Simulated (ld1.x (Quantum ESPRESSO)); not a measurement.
**Pseudopotential generation for bismuth: ultrasoft, PBE**

Aim: build the potential from the settings below, then test how well it stands in for the atom: other configurations, scattering, ghost states and the plane-wave cutoff that it needs.

Program: ld1.x (Quantum ESPRESSO) 7.5. Reference atom: PBE, scalar-relativistic, spherical and spin-unpolarised. All values are calculated.

## Step 1: Settings

The settings as typed:

| Property | Result |
| --- | --- |
| element | bismuth (Bi, Z = 83) |
| type | ultrasoft |
| frozen core | [Xe] 4f14 5d10 |
| valence charge | 5 |
| reference configuration | 6s2 6p3 |
| partial waves | 6s (bound): rcut 1.80, rcutus 2.20 bohr; 6s channel at -0.35 Ry: rcut 1.80, rcutus 2.20 bohr; 6p (bound): rcut 1.90, rcutus 2.40 bohr; 6p channel at 4.55 Ry: rcut 1.90, rcutus 2.40 bohr; 6d channel at -0.05 Ry: rcut 2.00, rcutus 2.15 bohr |
| local potential | all-electron potential smoothed inside 1.65 bohr (lloc = -1) |
| core correction | a·sin(br)/r model core inside 1.25 bohr |
| augmentation charge | PSQ, inside the norm-conserving radii |

The outer shells as boxes (Hund's rule for the drawing; the calculation is spin-unpolarised):

```
[Xe] core
4f [↑↓][↑↓][↑↓][↑↓][↑↓][↑↓][↑↓]
5d [↑↓][↑↓][↑↓][↑↓][↑↓]
6s [↑↓]
6p [↑ ][↑ ][↑ ]
```

The nodes and maxima of the atom's own shells, from an earlier all-electron run, set the scale for the radii.

All-electron outer shells of the reference configuration (PBE, scalar-relativistic, ld1.x):

```tsv
shell	level (eV)	outermost node (bohr)	outermost maximum (bohr)
5p	-95.86	0.48	0.86
5d	-27.08	0.51	1.03
6s	-14.48	0.98	1.88
6p	-4.57	1.14	2.44
```

## Step 2: The generation run

Input file Bi.in:

```
 &input
   title='Bi', zed=83., rel=1, dft='PBE', iswitch=3,
   config='[Xe] 4f14 5d10 6s2 6p3 6d-2',
   nld=3, rlderiv=2.60, eminld=-3.0, emaxld=5.0, deld=0.02
 /
 &inputp
   pseudotype=3, tm=.true., lloc=-1, rcloc=1.65,
   nlcc=.true., rcore=1.25,
   which_augfun='PSQ', rmatch_augfun_nc=.true.,
   file_pseudopw='Bi.UPF', file_wfcaegen='ae.wfc', file_wfcncgen='nc.wfc', file_beta='beta', file_chi='chi', file_wfcusgen='us.wfc'
 /
5
6S  1  0   2.00   0.00  1.80  2.20  0.0
6S  1  0   0.00  -0.35  1.80  2.20  0.0
6P  2  1   3.00   0.00  1.90  2.40  0.0
6P  2  1   0.00   4.55  1.90  2.40  0.0
6D  3  2  -2.00  -0.05  2.00  2.15  0.0
 &test
   configts(1)='6s2 6p3'
 /
```

On the command line:

```bash
ld1.x < Bi.in > Bi.out
```

What the program wrote to Bi.out (without the banner and most projector matrices):

```text
     Program LD1 v.7.5

     !!!!!!!!!!!!!!!!!!! WARNING !!!!!!!!!!!!!!!!!!!!!!!
     Message from routine ld1_readin:
     US requires at least two energies per channel 6D
     !!!!!!!!!!!!!!!!!!!!!!!!!!!!!!!!!!!!!!!!!!!!!!!!!!!
     --------------------------- All-electron run ----------------------------

     Bi
     scalar relativistic calculation

     atomic number is 83.00
     dft =PBE   lsd =0 sic =0 latt =0  beta=0.20 tr2=1.0E-14
     Exchange-correlation= PBE
                           (   1   4   3   4   0   0   0)
     mesh =1283 r(mesh) = 100.09897 a.u. xmin = -7.00 dx = 0.01250
     1 Ry =  13.60569312 eV, c = 137.03599908

     n l     nl                  e(Ry)          e(Ha)          e(eV)
     1 0     1S 1( 2.00)     -6665.5073     -3332.7537    -90688.8472
     2 0     2S 1( 2.00)     -1197.5885      -598.7943    -16294.0217
     2 1     2P 1( 6.00)     -1024.1629      -512.0815    -13934.4465
     3 0     3S 1( 2.00)      -289.0843      -144.5421     -3933.1922
     3 1     3P 1( 6.00)      -239.5522      -119.7761     -3259.2741
     4 0     4S 1( 2.00)       -66.3549       -33.1775      -902.8047
     4 1     4P 1( 6.00)       -50.1307       -25.0653      -682.0624
     3 2     3D 1(10.00)      -189.8837       -94.9419     -2583.5000
     5 0     5S 1( 2.00)       -11.5973        -5.7987      -157.7897
     5 1     5P 1( 6.00)        -7.0454        -3.5227       -95.8579
     4 2     4D 1(10.00)       -31.6089       -15.8044      -430.0605
     4 3     4F 1(14.00)       -11.2154        -5.6077      -152.5933
     5 2     5D 1(10.00)        -1.9905        -0.9953       -27.0822
     6 0     6S 1( 2.00)        -1.0640        -0.5320       -14.4766
     6 1     6P 1( 3.00)        -0.3359        -0.1680        -4.5707

     final scf error:  3.7E-15 reached in  29 iterations

     Etot =  -43061.551493 Ry,  -21530.775746 Ha, -585882.255012 eV

     Ekin =   48864.622193 Ry,   24432.311096 Ha,  664837.054127 eV
     Encl = -107661.855134 Ry,  -53830.927567 Ha,-1464814.162009 eV
     Eh   =   16524.784288 Ry,    8262.392144 Ha,  224831.143949 eV
     Exc  =    -789.102840 Ry,    -394.551420 Ha,  -10736.291080 eV

     normalization and overlap integrals

     s(1S/1S) =  1.000000  <r> =   0.0158  <r2> =    0.0003  r(max) =   0.0096
     s(2S/2S) =  1.000000  <r> =   0.0665  <r2> =    0.0052  r(max) =   0.0561
     s(2P/2P) =  1.000000  <r> =   0.0605  <r2> =    0.0045  r(max) =   0.0471
     s(3S/3S) =  1.000000  <r> =   0.1716  <r2> =    0.0337  r(max) =   0.1582
     s(3P/3P) =  1.000000  <r> =   0.1737  <r2> =    0.0350  r(max) =   0.1582
     s(4S/4S) =  1.000000  <r> =   0.3770  <r2> =    0.1603  r(max) =   0.3565
     s(4P/4P) =  1.000000  <r> =   0.4026  <r2> =    0.1841  r(max) =   0.3748
     s(3D/3D) =  1.000000  <r> =   0.1575  <r2> =    0.0290  r(max) =   0.1295
     s(5S/5S) =  1.000000  <r> =   0.8309  <r2> =    0.7730  r(max) =   0.7739
     s(5P/5P) =  1.000000  <r> =   0.9481  <r2> =    1.0130  r(max) =   0.8553
     s(4D/4D) =  1.000000  <r> =   0.4225  <r2> =    0.2059  r(max) =   0.3795
     s(4F/4F) =  1.000000  <r> =   0.4410  <r2> =    0.2322  r(max) =   0.3434
     s(5D/5D) =  1.000000  <r> =   1.2346  <r2> =    1.7660  r(max) =   1.0316
     s(6S/6S) =  1.000000  <r> =   2.1725  <r2> =    5.3476  r(max) =   1.8798
     s(6P/6P) =  1.000000  <r> =   3.0603  <r2> =   10.8777  r(max) =   2.4441

     ------------------------ End of All-electron run ------------------------

     --------------------- Generating US pseudopotential ---------------------

      Generating local potential from pseudized AE potential:
      Matching radius rcloc =   1.6500

      Local pseudo, rcloc= 1.659 Estimated cut-off energy=     9.17 Ry

      Computing core charge for nlcc:

       r > 1.26 : true rho core
       r < 1.26 : rho core = a sin(br)/r    a=  18.90  b=   2.02

      Integrated core pseudo-charge :  17.65
      Wfc-us  6S rcutus= 2.184  Estimated cut-off energy=     9.94 Ry
      Wfc-us  6S rcutus= 2.184  Estimated cut-off energy=    11.35 Ry
      Wfc-us  6P rcutus= 2.414  Estimated cut-off energy=    12.79 Ry
      Wfc-us  6P rcutus= 2.414  Estimated cut-off energy=    25.35 Ry
      Wfc-us  6D rcutus= 2.130  Estimated cut-off energy=    46.98 Ry

     Q pseudized with Bessel functions
     Expected ecutrho=     109.6515 due to l1=  2   l2=  2

     ------------------- End of pseudopotential generation -------------------

     [... the all-electron block is printed once more ...]


     Computing logarithmic derivative in   2.58553
     Computing logarithmic derivative in   2.58553
     Computing the partial wave expansion
     R is outside the sphere for l=    0 j= 0.00
     R is outside the sphere for l=    0 j= 0.00
     R is outside the sphere for l=    1 j= 0.00
     R is outside the sphere for l=    1 j= 0.00
     R is outside the sphere for l=    2 j= 0.00

     ---------------------- Testing the pseudopotential ----------------------

     Bi
     scalar relativistic calculation

     atomic number is 83.00   valence charge is  5.00
     dft =PBE   lsd =0 sic =0 latt =0  beta=0.20 tr2=1.0E-14
     mesh =1283 r(mesh) = 100.09897 xmin = -7.00 dx = 0.01250

     n l     nl             e AE (Ry)        e PS (Ry)    De AE-PS (Ry)
     1 0     6S   1( 2.00)       -1.06401       -1.06401        0.00000
     2 1     6P   1( 3.00)       -0.33594       -0.33594        0.00000

     eps = 8.1E-16  iter =  3

     Etot =  -43061.551493 Ry,  -21530.775746 Ha, -585882.255012 eV
     Etotps =   -40.179724 Ry,     -20.089862 Ha,    -546.672994 eV

     Ekin =       3.455013 Ry,       1.727506 Ha,      47.007846 eV
     Encl =     -24.051819 Ry,     -12.025910 Ha,    -327.241672 eV
     Ehrt =       8.405284 Ry,       4.202642 Ha,     114.359714 eV
     Ecxc =     -32.795967 Ry,     -16.397983 Ha,    -446.211861 eV
     (Ecc =     -29.087360 Ry,     -14.543680 Ha,    -395.753699 eV)
     Epseu=       4.807765 Ry,       2.403883 Ha,      65.412979 eV

     ---------------------- End of pseudopotential test ----------------------
```

Wall time 1.8 s (1 thread of Neoverse-V1, shared host). This counts the later configuration tests of the new file too.

All-electron and pseudo partial waves u(r) = r·R(r), from the program's wave files:

```
r (bohr)    6p AE   6p PS
   0.120  -0.1252  0.0047
   0.240   0.1079  0.0184
   0.360   0.1570  0.0408
   0.480  -0.0298  0.0710
   0.600  -0.2074  0.1078
   0.720  -0.2841  0.1500
   0.840  -0.2645  0.1961
   0.960  -0.1812  0.2447
   1.080  -0.0659  0.2944
   1.200   0.0583  0.3437
   1.320   0.1777  0.3914
   1.440   0.2847  0.4366
   1.560   0.3763  0.4783
   1.680   0.4519  0.5159
   1.800   0.5119  0.5490
   1.920   0.5581  0.5771
   2.040   0.5918  0.6000
   2.160   0.6149  0.6174
   2.280   0.6289  0.6293
   2.400   0.6352  0.6352
   2.520   0.6351  0.6351
   2.640   0.6299  0.6299
   2.760   0.6203  0.6203
   2.880   0.6074  0.6074
   3.000   0.5919  0.5919
   3.120   0.5742  0.5742
```

## Step 3: Testing the new file in other configurations

Input file Bi.test.in:

```
 &input
   title='Bi', zed=83., rel=1, dft='PBE', iswitch=2,
   config='[Xe] 4f14 5d10 6s2 6p3 6d-2'
 /
 &test
   file_pseudo='Bi.UPF', nconf=8,
   configts(1)='6s2 6p3',
   configts(2)='6s2 6p2',
   configts(3)='6s2 6p1',
   configts(4)='6s2 6p0',
   configts(5)='6s1 6p3',
   configts(6)='6s2 6p3.3',
   configts(7)='6s1 6p0',
   configts(8)='6s0 6p5'
 /
```

On the command line:

```bash
ld1.x < Bi.test.in > Bi.test.out
```

Bi.test.out, the pseudopotential blocks:

```text
     ---------------------- Testing the pseudopotential ----------------------

     Bi
     scalar relativistic calculation

     atomic number is 83.00   valence charge is  5.00
     dft =PBE   lsd =0 sic =0 latt =0  beta=0.20 tr2=1.0E-14
     mesh =1283 r(mesh) = 100.09897 xmin = -7.00 dx = 0.01250

     n l     nl             e AE (Ry)        e PS (Ry)    De AE-PS (Ry)
     1 0     6S   1( 2.00)       -1.06401       -1.06401        0.00000
     2 1     6P   1( 3.00)       -0.33594       -0.33594        0.00000

     eps = 8.1E-16  iter =  3

     Etot =  -43061.551493 Ry,  -21530.775746 Ha, -585882.255013 eV
     Etotps =   -40.179724 Ry,     -20.089862 Ha,    -546.672994 eV

     Ekin =       3.455013 Ry,       1.727506 Ha,      47.007846 eV
     Encl =     -24.051819 Ry,     -12.025910 Ha,    -327.241672 eV
     Ehrt =       8.405284 Ry,       4.202642 Ha,     114.359714 eV
     Ecxc =     -32.795967 Ry,     -16.397983 Ha,    -446.211861 eV
     (Ecc =     -29.087360 Ry,     -14.543680 Ha,    -395.753699 eV)
     Epseu=       4.807765 Ry,       2.403883 Ha,      65.412979 eV

     ---------------------- End of pseudopotential test ----------------------

     ---------------------- Testing the pseudopotential ----------------------

     Bi
     [...]
     n l     nl             e AE (Ry)        e PS (Ry)    De AE-PS (Ry)
     1 0     6S   1( 2.00)       -1.62502       -1.62927        0.00425
     2 1     6P   1( 2.00)       -0.84073       -0.84317        0.00243

     eps = 7.8E-16  iter =  9

     Etot =  -43060.969920 Ry,  -21530.484960 Ha, -585874.342311 eV
     Etotps =   -39.596995 Ry,     -19.798497 Ha,    -538.744562 eV
     dEtot_ae =       0.581573 Ry
     dEtot_ps =       0.582729 Ry,   Delta E=      -0.001156 Ry

     [...]
     ---------------------- End of pseudopotential test ----------------------

     ---------------------- Testing the pseudopotential ----------------------

     Bi
     [...]
     n l     nl             e AE (Ry)        e PS (Ry)    De AE-PS (Ry)
     1 0     6S   1( 2.00)       -2.25679       -2.27217        0.01538  !
     2 1     6P   1( 1.00)       -1.41074       -1.42142        0.01067  !

     eps = 8.1E-16  iter =  7

     Etot =  -43059.849300 Ry,  -21529.924650 Ha, -585859.095501 eV
     Etotps =   -38.469926 Ry,     -19.234963 Ha,    -523.410010 eV
     dEtot_ae =       1.702193 Ry
     dEtot_ps =       1.709798 Ry,   Delta E=      -0.007605 Ry

     [...]
     ---------------------- End of pseudopotential test ----------------------

     ---------------------- Testing the pseudopotential ----------------------

     Bi
     [...]
     n l     nl             e AE (Ry)        e PS (Ry)    De AE-PS (Ry)
     1 0     6S   1( 2.00)       -2.93979       -2.97642        0.03663  !
     2 1     6P   1( 0.00)       -2.02934       -2.05814        0.02880  !

     eps = 6.8E-17  iter =  7

     Etot =  -43058.133641 Ry,  -21529.066820 Ha, -585835.752762 eV
     Etotps =   -36.734714 Ry,     -18.367357 Ha,    -499.801246 eV
     dEtot_ae =       3.417852 Ry
     dEtot_ps =       3.445010 Ry,   Delta E=      -0.027158 Ry

     [...]
     ---------------------- End of pseudopotential test ----------------------

     ---------------------- Testing the pseudopotential ----------------------

     Bi
     [...]
     n l     nl             e AE (Ry)        e PS (Ry)    De AE-PS (Ry)
     1 0     6S   1( 1.00)       -1.70451       -1.71475        0.01024  !
     2 1     6P   1( 3.00)       -0.89849       -0.90326        0.00477

     eps = 6.1E-15  iter = 11

     Etot =  -43060.174780 Ry,  -21530.087390 Ha, -585863.523873 eV
     Etotps =   -38.798048 Ry,     -19.399024 Ha,    -527.874337 eV
     dEtot_ae =       1.376713 Ry
     dEtot_ps =       1.381676 Ry,   Delta E=      -0.004962 Ry

     [...]
     ---------------------- End of pseudopotential test ----------------------

     ---------------------- Testing the pseudopotential ----------------------

     Bi
     [...]
     n l     nl             e AE (Ry)        e PS (Ry)    De AE-PS (Ry)
     1 0     6S   1( 2.00)       -0.91510       -0.91470       -0.00040
     2 1     6P   1( 3.30)       -0.20185       -0.20173       -0.00012

     eps = 1.4E-15  iter = 14

     Etot =  -43061.631878 Ry,  -21530.815939 Ha, -585883.348711 eV
     Etotps =   -40.260126 Ry,     -20.130063 Ha,    -547.766916 eV
     dEtot_ae =      -0.080385 Ry
     dEtot_ps =      -0.080402 Ry,   Delta E=       0.000016 Ry

     [...]
     ---------------------- End of pseudopotential test ----------------------

     ---------------------- Testing the pseudopotential ----------------------

     Bi
     [...]
     n l     nl             e AE (Ry)        e PS (Ry)    De AE-PS (Ry)
     1 0     6S   1( 1.00)       -3.74284       -3.81704        0.07420  !
     2 1     6P   1( 0.00)       -2.75312       -2.81506        0.06194  !

     eps = 1.5E-18  iter =  7

     Etot =  -43054.796417 Ry,  -21527.398209 Ha, -585790.347524 eV
     Etotps =   -33.341486 Ry,     -16.670743 Ha,    -453.634021 eV
     dEtot_ae =       6.755076 Ry
     dEtot_ps =       6.838238 Ry,   Delta E=      -0.083163 Ry

     [...]
     ---------------------- End of pseudopotential test ----------------------
```

1 test gave no usable energy difference (6s0 6p5); the test run stopped with "negative rho".

Excitation and ionisation energies from 6s2 6p3, with the error of the potential.

| valence configuration | charge | ΔE all-electron (eV) | error AE − PS (meV) |
| --- | --- | --- | --- |
| 6s2 6p2 | +1 | 7.913 | -16 |
| 6s2 6p1 | +2 | 23.160 | -103 |
| 6s2 6p0 | +3 | 46.502 | -370 |
| 6s1 6p3 | +1 | 18.731 | -68 |
| 6s2 6p3.3 | -0.3 | -1.094 | +0.2 |
| 6s1 6p0 | +4 | 91.907 | -1131 |

## Step 4: Logarithmic derivatives

Taken from the files of the generation run. The phase is arctan(r·u′/u) with u = r·R, unwrapped, with energies in Ry. A pole is an energy at which the radial function vanishes at the test radius. The pseudo phase is shifted by a multiple of π to meet the all-electron one at the reference energy. Levels narrower than the energy grid can be missing from the poles. Left out: d, where the overlap operator is not positive , so their phases aren't trusted. The last column is the largest difference on the grid between −1 and +1 Ry.

| channel | radius (bohr) | reference (Ry) | poles AE | poles PS | window around the reference with phases within 0.05 rad (Ry) | largest difference near zero (rad) |
| --- | --- | --- | --- | --- | --- | --- |
| s | 2.59 | -1.06 | 0.15 | 0.15 | below 3.8 | 0.000 |
| p | 2.59 | -0.34 | 1.95 | 1.93, 3.98 | below 3.9 | 0.002 |

Phases (rad) along the scan:

```
E (Ry)    p AE    p PS    s AE    s PS
 -3.00   1.302   1.301   1.242   1.242
 -2.52   1.265   1.264   1.159   1.159
 -2.04   1.209   1.208   0.974   0.974
 -1.56   1.116   1.114   0.339   0.339
 -1.08   0.925   0.924  -0.955  -0.955
 -0.60   0.411   0.411  -1.375  -1.375
 -0.12  -0.641  -0.641  -1.521  -1.521
  0.36  -1.186  -1.188  -1.601  -1.601
  0.84  -1.389  -1.390  -1.657  -1.657
  1.32  -1.490  -1.492  -1.707  -1.707
  1.80  -1.554  -1.556  -1.760  -1.760
  2.28  -1.602  -1.605  -1.825  -1.826
  2.76  -1.643  -1.646  -1.920  -1.923
  3.24  -1.683  -1.686  -2.089  -2.098
  3.72  -1.726  -1.732  -2.473  -2.509
  4.20  -1.780  -4.920  -3.343  -3.426
  4.68  -1.858  -4.999  -4.048  -4.098
```

## Step 5: Plane-wave convergence, by spherical Bessel functions

This step uses the generator's waves and projectors in a separate script. Basis: spherical Bessel functions vanishing at 20 bohr, q² up to the cutoff; potential fixed at the reference.

No cutoffs are read. The overlap operator is not positive in d (lowest eigenvalue -1.671), so the test is not defined there. Ghost test: ghost state, bound below the all-electron valence or empty levels of the same l: s at -72.8 eV (d not tested).

## Step 6: What came out

| quantity | value |
| --- | --- |
| cutoffs | not determined |
| bound ghosts | s at -72.76 eV |
| largest test error (AE − PS) | -1131 meV, for 6s1 6p0 (1 test unsolved) |
| largest phase difference near zero energy, channels read | 0.002 rad |
| lowest eigenvalue of the overlap (Bessel basis) | -1.671 (d) |
| density cutoff estimated by the generator | 110 Ry |

A bound ghost (s) makes it unfit for use: electrons can fall into a state that the atom doesn't have. The overlap operator is not positive definite in d, so a plane-wave run would break down once the basis is large enough. By total energies transferability is poor: the largest error is 1131 meV on 91.9 eV, for 6s1 6p0. That test lies far up in energy; among those under 40 eV, nearer to bonding, the largest error is 103 meV. No cutoffs are read. Near zero energy the phases of the channels with partial waves that could be evaluated agree within 0.002 rad. All of this concerns the isolated atom, not yet a solid.
